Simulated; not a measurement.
# GdGe2: the cost of one run

Computed with an electronic-structure code (DFT PBE+U+D3(BJ), scalar-relativistic, plane waves, PAW, unless a step's input says otherwise).

### 1 The system as given

It takes space group P3m1 (No. 156, trigonal). Conventional cell: a = 4.000 Å, b = 4.000 Å, c = 30.000 Å, α = 90.00°, β = 90.00°, γ = 120.00°. Gd (site symmetry 3m) has 6 Ge at 2.87 to 3.26 Å as nearest neighbours. Around Ge (site symmetry 3m) lie 3 Ge at 2.39 Å.

Coordinates:

```
Gd Ge
1.0
     4.00000    0.00000    0.00000
    -2.00000    3.46410    0.00000
     0.00000    0.00000   30.00000
Gd Ge
1 2
Direct
  0.00000 0.00000 0.56667
  0.33333 0.66667 0.51000
  0.66667 0.33333 0.49000
```

### 2 Probe: one point at the start

The sheet is isolated along c: the input cuts the Coulomb interaction between periodic copies.

Contents of input.yaml:

```yaml
crystal:
  lattice:
    - [4.0, 0.0, 0.0]
    - [-2.0, 3.4641016151, 0.0]
    - [0.0, 0.0, 30.0]
  atoms:
    - { symbol: Gd, position: [0.0, 0.0, 0.5666666667], spin: 7.0 }
    - { symbol: Ge, position: [0.3333333333, 0.6666666667, 0.51] }
    - { symbol: Ge, position: [0.6666666667, 0.3333333333, 0.49] }
  periodic: [true, true, false]
basis:
  ecutwfc: 420
kpoints:
  mp_grid: { grid: [6, 6, 1] }
hamiltonian:
  xc: pbe
  dispersion: d3bj
  hubbard: { sites: [{ species: Gd, l: f, u_eff: 6.0 }] }
scf:
  occupations: { method: gaussian, width: 0.1 }
output:
  forces: true
  stress: true
  eigenvalues: true
  hubbard: { sites: [{ species: Gd, l: f }] }
  populations: true
magnetization:
  spin_polarized: true
```

Started as:

```bash
$ dft run input.yaml --threads 4 --pin off --max-ram 10240MiB --backend cpu --events-out ev --progress --plain --runs-dir out
```

What time and memory should one allow on 4 threads of Arm Neoverse V1, shared host?

About 11 s, with a peak of 0.88 GiB.
